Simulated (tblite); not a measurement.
# One shape, several levels: BH3TeO2 (SMILES OB(O)[TeH])

Wanted: a comparison of 3 runs (GFN1-xTB, GFN2-xTB, IPEA1-xTB) of BH3TeO2. 

The results are computed with tblite 0.8.0.

20 further runs of the same task are left out: 20 set aside as unsound or not needed.

## Step 1: Starting point

BH3TeO2: 7 atoms, total charge 0, spin state singlet. As SMILES, `OB(O)[TeH]`. The O1–B2 distance was set to 2.435 Å, away from the relaxed value. At this shape a bond of the SMILES string is far longer than usual.

Bond lengths: B2–O3 1.354 Å, B2–Te4 2.206 Å, O1–H5 0.957 Å, O3–H6 0.957 Å, Te4–H7 1.657 Å. Angles: O3–B2–Te4 120.4°, B2–O3–H6 115.7°, B2–Te4–H7 93.3°. A long bond or contact: O1–B2 2.435 Å.

## Step 2: Energy and gradient at GFN1-xTB (run 1)

The input, script.py:

```python
import json
import numpy as np
from ase import Atom, Atoms
from tblite.ase import TBLite
from ase.units import kcal, mol as mol_
from ase.units import Debye

atoms = Atoms([
    Atom("O", (0.038418, 2.442504, -0.458248)),
    Atom("B", (0.244700, 0.152700, 0.342400)),
    Atom("O", (0.934700, -0.032800, 1.493000)),
    Atom("Te", (-0.633400, -1.568500, -0.722400)),
    Atom("H", (-0.454982, 2.536304, -1.273448)),
    Atom("H", (1.006600, -0.938900, 1.793200)),
    Atom("H", (-1.258100, -0.624000, -1.931800)),
])
start = atoms.get_positions()

atoms.calc = TBLite(method="GFN1-xTB", accuracy=0.1, verbosity=0)
print(f"Potential energy: {atoms.get_potential_energy() / (kcal / mol_):.6f} kcal/mol")
print(f"Dipole: {np.linalg.norm(atoms.get_dipole_moment()) / Debye:.4f} D")
print("Charges:", np.round(atoms.get_charges(), 4))
print("Forces (eV/angstrom):")
for a, F in zip(atoms, atoms.get_forces()):
    print(f"{a.symbol:<2} {F[0]:11.6f} {F[1]:11.6f} {F[2]:11.6f}")
json.dump(dict(energy=atoms.get_potential_energy(), forces=atoms.get_forces().tolist(), dipole=atoms.get_dipole_moment().tolist(), charges=atoms.get_charges().tolist(),
               symbols=atoms.get_chemical_symbols(), start=start.tolist(), final=atoms.positions.tolist()), open("results.json", "w"))
```

Run with:

```console
$ python script.py
```

The program printed:

```text
Potential energy: -10125.129826 kcal/mol
Dipole: 7.7042 D
Charges: [-0.7152  0.4923 -0.5055  0.0047  0.2814  0.3695  0.0729]
Forces (eV/angstrom):
O     0.523265   -2.861626    1.428565
B    -0.070123    1.263012   -0.372796
O    -0.831151    0.575000   -1.456292
Te    0.337620    1.567917    0.221723
H    -0.168292   -0.345486   -0.200873
H     0.136075    0.006354    0.218002
H     0.072606   -0.205171    0.161671
```

Run time: 0.27 s. Hardware: 1 thread of Intel Xeon at 2.70GHz, shared host.

## Step 3: Energy and forces at GFN2-xTB (run 2)

The input, run.py:

```python
# GFN2-xTB energy and gradient
import json
import numpy as np
from tblite.interface import Calculator

symbols = ["O", "B", "O", "Te", "H", "H", "H"]
numbers = np.array([8, 5, 8, 52, 1, 1, 1])
positions = np.array([  # bohr
    [0.072599, 4.615664, -0.865963],
    [0.462416, 0.288561, 0.647042],
    [1.766327, -0.061983, 2.821361],
    [-1.196953, -2.964035, -1.365138],
    [-0.859791, 4.792920, -2.406468],
    [1.902198, -1.774264, 3.388657],
    [-2.377464, -1.179189, -3.650573],
])

calc = Calculator("GFN2-xTB", numbers, positions, charge=0, uhf=0)
calc.set("verbosity", 0)
calc.set("accuracy", 0.1)
res = calc.singlepoint()

print(f"total energy: {res.get('energy') * 27.211386:.8f} eV")
eps = np.atleast_2d(res.get("orbital-energies")) * 27.211386
occ = np.atleast_2d(res.get("orbital-occupations"))
filled = occ.sum(axis=0) if eps.shape[0] == 1 else occ[0]
homo = np.nonzero(filled > 0.5)[0].max()
print("  MO   occupation   energy/eV")
for i in range(max(0, homo - 4), min(eps.shape[1], homo + 5)):
    print(f"{i + 1:4d} {filled[i]:10.4f} {eps[0, i]:12.4f}")
mu = res.get("dipole") * 2.541746
print(f"dipole: {np.linalg.norm(mu):.4f} D, components " + " ".join(f"{c:.4f}" for c in mu))
q = res.get("charges")
g = res.get("gradient")
print("atom     charge      dE/dx        dE/dy        dE/dz   (Eh/bohr)")
for i, s in enumerate(symbols):
    print(f"{s:<2}{i + 1:<3} {q[i]:9.4f} {g[i, 0]:12.7f} {g[i, 1]:12.7f} {g[i, 2]:12.7f}")
print(f"gradient norm {np.linalg.norm(g):.6f} Eh/bohr")
out = {k: np.asarray(res.get(k)).tolist() for k in ("energy", "gradient", "charges", "dipole", "orbital-energies", "orbital-occupations")}
out.update(symbols=symbols, positions=(positions * 0.529177210903).tolist())
json.dump(out, open("results.json", "w"))
```

Run with:

```console
$ python run.py
```

The program printed:

```text
total energy: -378.23890597 eV
  MO   occupation   energy/eV
   8     2.0000     -12.8416
   9     2.0000     -12.3488
  10     2.0000     -10.7006
  11     2.0000     -10.6472
  12     2.0000     -10.1400
  13     0.0000      -8.1769
  14     0.0000      -6.8725
  15     0.0000      -5.5201
  16     0.0000      -2.9726
dipole: 5.5526 D, components -0.2888 -5.5059 0.6576
atom     charge      dE/dx        dE/dy        dE/dz   (Eh/bohr)
O 1     -0.6130   -0.0079652    0.0509604   -0.0232572
B 2      0.3858   -0.0095952   -0.0237489   -0.0105894
O 3     -0.3890    0.0236453   -0.0124935    0.0406566
Te4     -0.0080   -0.0021404   -0.0266925    0.0020622
H 5      0.2333    0.0007059    0.0085301   -0.0006065
H 6      0.3283   -0.0028033   -0.0026161   -0.0039874
H 7      0.0625   -0.0018471    0.0060605   -0.0042783
gradient norm 0.084980 Eh/bohr
```

It took 0.17 s on 1 thread of Intel Xeon at 2.70GHz, shared host.

## Step 4: Energy and forces at IPEA1-xTB (run 3)

The input, molecule.xyz:

```xyz
7
start geometry
O      0.038418     2.442504    -0.458248
B      0.244700     0.152700     0.342400
O      0.934700    -0.032800     1.493000
Te    -0.633400    -1.568500    -0.722400
H     -0.454982     2.536304    -1.273448
H      1.006600    -0.938900     1.793200
H     -1.258100    -0.624000    -1.931800
```

The input, run.py:

```python
# IPEA1-xTB energy and gradient
import json
import numpy as np
from tblite.interface import Calculator
from tblite.interface import symbols_to_numbers

symbols = list(map(str, np.loadtxt("molecule.xyz", skiprows=2, usecols=0, dtype=str, ndmin=1)))
numbers = np.array(symbols_to_numbers(symbols))
positions = np.loadtxt("molecule.xyz", skiprows=2, usecols=(1, 2, 3), ndmin=2) / 0.52917721

calc = Calculator("IPEA1-xTB", numbers, positions, charge=0, uhf=0)
calc.set("verbosity", 0)
calc.set("accuracy", 0.1)
calc.add("spin-polarization", 1.0)
res = calc.singlepoint()

print(f"Energy: {res.get('energy') * 627.5095:.8f} kcal/mol")
eps = np.atleast_2d(res.get("orbital-energies")) * 27.211386
occ = np.atleast_2d(res.get("orbital-occupations"))
filled = occ.sum(axis=0) if eps.shape[0] == 1 else occ[0]
homo = np.nonzero(filled > 0.5)[0].max()
print(f"HOMO {eps[0, homo]:.4f} eV")
if homo + 1 < eps.shape[1]:
    print(f"LUMO {eps[0, homo + 1]:.4f} eV, gap {eps[0, homo + 1] - eps[0, homo]:.4f} eV")
mu = res.get("dipole") * 2.541746
print(f"dipole: {np.linalg.norm(mu):.4f} D, components " + " ".join(f"{c:.4f}" for c in mu))
q = res.get("charges")
g = res.get("gradient")
print("atom     charge      dE/dx        dE/dy        dE/dz   (Eh/bohr)")
for i, s in enumerate(symbols):
    print(f"{s:<2}{i + 1:<3} {q[i]:9.4f} {g[i, 0]:12.7f} {g[i, 1]:12.7f} {g[i, 2]:12.7f}")
print(f"gradient norm {np.linalg.norm(g):.6f} Eh/bohr")
out = {k: np.asarray(res.get(k)).tolist() for k in ("energy", "gradient", "charges", "dipole", "orbital-energies", "orbital-occupations")}
out.update(symbols=symbols, positions=(positions * 0.529177210903).tolist())
json.dump(out, open("results.json", "w"))
```

Run with:

```console
$ python run.py
```

The program printed:

```text
Energy: -10237.49245421 kcal/mol
HOMO -11.1990 eV
LUMO -9.3392 eV, gap 1.8598 eV
dipole: 6.5205 D, components -0.9595 -6.4452 -0.2344
atom     charge      dE/dx        dE/dy        dE/dz   (Eh/bohr)
O 1     -0.4421   -0.0169766    0.0673912   -0.0411549
B 2      0.1043   -0.0149600   -0.0311137   -0.0177375
O 3     -0.2553    0.0396317   -0.0284641    0.0696919
Te4      0.0501   -0.0017122   -0.0444809    0.0064666
H 5      0.1754    0.0049757    0.0142798    0.0051100
H 6      0.2837   -0.0050549    0.0074201   -0.0096621
H 7      0.0840   -0.0059037    0.0149676   -0.0127140
gradient norm 0.134686 Eh/bohr
```

Run time: 0.25 s. Hardware: 1 thread of Intel Xeon at 2.70GHz, shared host.

## Step 5: The series

```csv
run,level,spin polarization,energy (Eh),dipole moment (D),largest force (eV/Å),wall time
1,GFN1-xTB,–,-16.135421,7.70,3.241,0.27 s
2,GFN2-xTB,–,-13.900024,5.55,2.909,0.17 s
3,IPEA1-xTB,1,-16.314482,6.52,4.375,0.25 s
```

## Step 6: Results

| quantity | value |
| --- | --- |
| run 3: total energy | -16.31448 Eh |
| run 3: dipole moment | 6.52 D |
| run 3: HOMO energy | -11.20 eV |
| run 3: LUMO energy | -9.34 eV |
| run 3: HOMO–LUMO gap | 1.86 eV |
| run 3: largest force on an atom | 4.375 eV/Å |

The dipole moment (its size) runs from 5.55 D (GFN2-xTB) to 7.70 D (GFN1-xTB). Force-field and semi-empirical energies have zeros of their own, so their totals don't compare. All runs together took 0.69 s, the longest 0.27 s.
